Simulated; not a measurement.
# 3 H2 + 3 SiF4 in a periodic box: molecular dynamics, part 3 of 3

The plan is to see how the packed molecules move, order and perhaps react. The start is relaxed first. Runs: 300 steps of 0.5 fs under a Langevin thermostat at 400 K; 400 steps of 0.5 fs under a Nosé-Hoover thermostat at 400 K. The molecules were packed at random to 1.643 g/cm³.

DFT PBE+D3(BJ), plane waves, PAW, scalar-relativistic, no spin polarisation. Earlier steps stand in the parts before.

## Step 11: Frames from the trajectory

Positions (Å) and forces (eV/Å):

```xyz
21
Lattice="6.851 0.000 0.000 0.000 6.851 0.000 0.000 0.000 6.851" Properties=species:S:1:pos:R:3:forces:R:3 pbc="T T T" time_fs=40.0 T=334 dE=0.1627
H     6.226    0.302   -0.603    0.304   -0.358   -0.143
H     6.681   -0.219   -0.933   -0.330    0.378    0.303
H     6.194    4.088    4.475   -1.378   -0.685    0.718
H     5.558    3.725    4.844    1.311    0.701   -0.763
H     3.981    1.627    0.660   -0.100   -0.060    0.278
H     3.789    1.555    1.394    0.101    0.086   -0.337
Si    2.094    3.150    4.890    1.243    1.697    1.383
F     2.351    4.092    6.191   -1.484   -2.057   -1.448
F     1.054    2.022    5.003   -1.111   -0.977    0.652
F     1.712    4.054    3.703   -0.905    0.967   -0.790
F     3.420    2.486    4.425    1.147   -0.551    0.237
Si    4.664    4.809    1.150    1.306    3.448   -2.004
F     3.525    4.261    2.002   -1.155   -1.108    0.619
F     5.113    6.187    1.879   -0.267   -1.048   -0.629
F     5.922    3.852    1.109   -0.521   -0.006   -0.327
F     4.127    5.349   -0.329    1.780   -0.644    2.244
Si    1.246   -0.039    2.670   -0.773   -1.851    0.752
F     1.205   -1.030    1.461    0.296   -0.522   -0.517
F     0.106   -0.554    3.674    0.732    0.808   -0.305
F     2.631   -0.144    3.418   -0.099    0.447   -0.097
F     0.975    1.328    1.996   -0.097    1.336    0.174
21
Lattice="6.851 0.000 0.000 0.000 6.851 0.000 0.000 0.000 6.851" Properties=species:S:1:pos:R:3:forces:R:3 pbc="T T T" time_fs=80.0 T=414 dE=-0.0557
H     6.081   -0.168   -0.419    0.252    0.079   -0.190
H     6.746   -0.235   -0.774   -0.195    0.029    0.118
H     5.640    4.439    3.733   -0.168   -0.529    0.540
H     5.301    3.839    4.085    0.363    0.543   -0.320
H     3.775    1.517    1.243   -0.176    0.302   -0.404
H     3.407    1.976    0.750    0.260   -0.409    0.323
Si    2.085    3.101    4.793    0.422    0.330    0.481
F     2.089    3.733    6.209    0.613    0.807    1.169
F     0.939    2.088    5.037   -0.809   -1.353   -0.881
F     1.625    4.257    3.824    0.292   -0.497   -0.401
F     3.499    2.432    4.497   -0.783    0.378   -0.176
Si    4.690    4.904    1.296    1.715    0.520   -2.323
F     3.677    4.072    2.101   -1.041   -0.097    0.721
F     5.107    6.343    1.880   -0.477   -1.077   -0.123
F     5.953    3.935    1.081   -0.547    0.765    0.264
F     4.132    5.228   -0.181    0.248   -0.080    1.036
Si    1.250   -0.102    2.499    0.558    0.163    2.744
F     1.304   -1.151    1.334    0.118    0.202    0.159
F     0.130   -0.431    3.616    0.706    0.237   -1.144
F     2.609    0.037    3.386   -0.726   -0.727   -0.984
F     1.122    1.371    1.993   -0.625    0.414   -0.607
21
Lattice="6.851 0.000 0.000 0.000 6.851 0.000 0.000 0.000 6.851" Properties=species:S:1:pos:R:3:forces:R:3 pbc="T T T" time_fs=120.0 T=408 dE=-0.0553
H     6.403    0.379   -0.698   -0.083    0.053   -0.081
H     6.706   -0.150   -0.267    0.085   -0.088    0.033
H     5.775    4.399    4.584   -0.715    1.131    1.856
H     5.971    4.050    4.016    0.590   -1.196   -1.788
H     3.634    1.719    0.482    0.402   -0.638   -0.123
H     4.037    1.079    0.305   -0.422    0.695    0.150
Si    1.886    3.056    5.011    0.690   -1.271   -4.643
F     1.961    3.515    6.441   -0.435    0.757    2.465
F     0.855    1.895    4.624    0.064    0.488    0.955
F     1.636    4.152    3.887   -0.407    0.374    0.832
F     3.292    2.499    4.539    0.171   -0.170    0.619
Si    4.771    4.923    1.253    0.712   -2.280    0.391
F     3.761    4.144    2.187    0.294   -0.350   -0.476
F     4.991    6.262    1.956    0.628    1.609    0.425
F     6.149    4.079    1.073   -1.380    0.740    0.129
F     4.156    5.206   -0.145   -0.290   -0.024   -0.960
Si    1.324    0.032    2.529    1.601   -0.360    0.261
F     1.479   -1.076    1.393   -0.272    0.437    0.150
F     0.086   -0.291    3.455    0.743   -0.121    0.111
F     2.817   -0.063    3.248   -2.507    0.657   -0.600
F     0.985    1.423    1.828    0.533   -0.443    0.296
21
Lattice="6.851 0.000 0.000 0.000 6.851 0.000 0.000 0.000 6.851" Properties=species:S:1:pos:R:3:forces:R:3 pbc="T T T" time_fs=160.0 T=420 dE=-0.1090
H     6.626    0.177   -0.998   -0.099   -0.086   -0.463
H     6.736    0.194   -0.272    0.055   -0.015    0.496
H     5.237    3.770    5.088   -2.876   -0.975   -0.067
H     5.885    3.967    5.075    3.012    0.925   -0.146
H     4.334    1.186   -0.379   -0.304    0.244    0.916
H     4.092    1.388    0.336    0.293   -0.226   -0.770
Si    1.855    2.975    4.979   -0.764   -0.942   -1.615
F     1.604    3.252    6.455    0.000    0.367    2.072
F     0.776    1.860    4.545    0.867    0.866    0.072
F     1.478    4.299    4.207    0.518   -0.179   -0.254
F     3.317    2.422    4.752   -0.369    0.459   -0.231
Si    4.779    4.949    1.204    0.589   -2.968    2.486
F     3.869    3.968    2.126    0.574    1.004   -0.748
F     5.025    6.301    1.886   -0.079    1.498    0.636
F     6.185    4.245    1.084   -0.004   -0.143   -0.049
F     4.178    5.087   -0.177   -1.391    0.474   -2.264
Si    1.371    0.085    2.456    1.722    0.916   -0.675
F     1.541   -1.005    1.275   -0.027    0.911    1.058
F     0.290   -0.318    3.503   -0.682   -0.314   -0.265
F     2.753    0.166    3.324   -1.257   -0.078   -1.208
F     1.101    1.518    1.708    0.224   -1.736    1.018
21
Lattice="6.851 0.000 0.000 0.000 6.851 0.000 0.000 0.000 6.851" Properties=species:S:1:pos:R:3:forces:R:3 pbc="T T T" time_fs=200.0 T=490 dE=-0.3306
H     6.615   -0.724   -0.666    0.146   -0.365   -0.015
H     6.516    0.002   -0.758   -0.100    0.402   -0.049
H     5.988    3.251    4.557    0.918   -0.784   -0.407
H     5.435    3.664    4.735   -1.153    0.933    0.378
H     4.511    1.389    0.610   -0.058    0.481   -0.687
H     4.444    1.781   -0.058    0.073   -0.415    0.685
Si    1.751    2.995    5.091   -1.405   -0.829    0.479
F     1.363    2.994    6.642    0.428    0.353   -1.418
F     0.763    1.911    4.380    0.845    0.975    0.700
F     1.581    4.399    4.403   -0.063   -0.034    0.190
F     3.219    2.535    4.872    0.643   -0.160    0.072
Si    4.838    4.883    1.170   -1.067   -1.035    1.879
F     3.943    3.895    2.048    0.342    0.408    0.108
F     4.908    6.311    1.770    0.145    0.796    0.618
F     6.243    4.262    1.072    1.070   -0.438   -0.247
F     4.072    5.021   -0.142   -0.750    0.040   -2.349
Si    1.475    0.119    2.458   -0.611    0.632   -2.084
F     1.685   -0.933    1.229    0.193    0.926    1.316
F     0.272   -0.466    3.303    0.381    0.300   -0.147
F     2.780    0.410    3.278    0.136   -0.643    0.178
F     1.166    1.542    1.738   -0.113   -1.543    0.801
```

On run 2: Against a set 400 K the second half averages 434 K with a spread of 56 K (in equilibrium 21 atoms would scatter by about 73 K, over a far longer run). The conserved energy strays from its start by at most 0.20 meV/atom, 0.4 % of the mean kinetic energy, so a step of 0.5 fs is short enough over this time. Over the second half H atoms stand 0.9 Å (root mean square) from where they began, and the farthest move is 1.8 Å.

## Step 12: Results

This closing draws on all 3 parts.

| quantity | value |
| --- | --- |
| relaxation of the start | 6 moves, 1.825 eV lower |
| run 1: length | 300 steps of 0.5 fs |
| run 1: temperature, first and last step | 381 and 427 K |
| run 1: temperature, second half | mean 391 K, from 315 to 508 K |
| run 1: potential energy, second half | +39 meV/atom from this run's first step |
| run 1: mean square displacement, second half | H 0.467, F 0.042, Si 0.010 Å² |
| run 2: length | 400 steps of 0.5 fs |
| run 2: temperature, first and last step | 400 and 490 K |
| run 2: temperature, second half | mean 434 K, from 328 to 544 K |
| run 2: potential energy, second half | -7 meV/atom from this run's first step |
| run 2: largest change of the conserved energy | 0.20 meV/atom |
| run 2: mean square displacement, second half | H 0.793, F 0.324, Si 0.101 Å² |

Mean temperatures of the second halves: 391 K, 434 K. In the last run: over the second half H atoms stand 0.9 Å (root mean square) from where they began, and the farthest move is 1.8 Å. Averages from a run of 200 fs with 21 atoms are rough. The nuclei move classically, without zero-point motion, which matters most for hydrogen.

Wall-clock times with 21 atoms in the input: PBE-D3(BJ) relaxation, 16 s; PBE-D3(BJ) dynamics run (2 runs), 6.6 to 7.6 min each. They ran on one thread of Arm Neoverse V2. Launch command: `dft run input.yaml --threads 1 --pin off --max-ram 3072MiB --backend cpu --events-out ev --progress --plain --runs-dir out`. The times give a sense of scale, and aren't a controlled comparison. The hosts were shared, and the program was a development build.
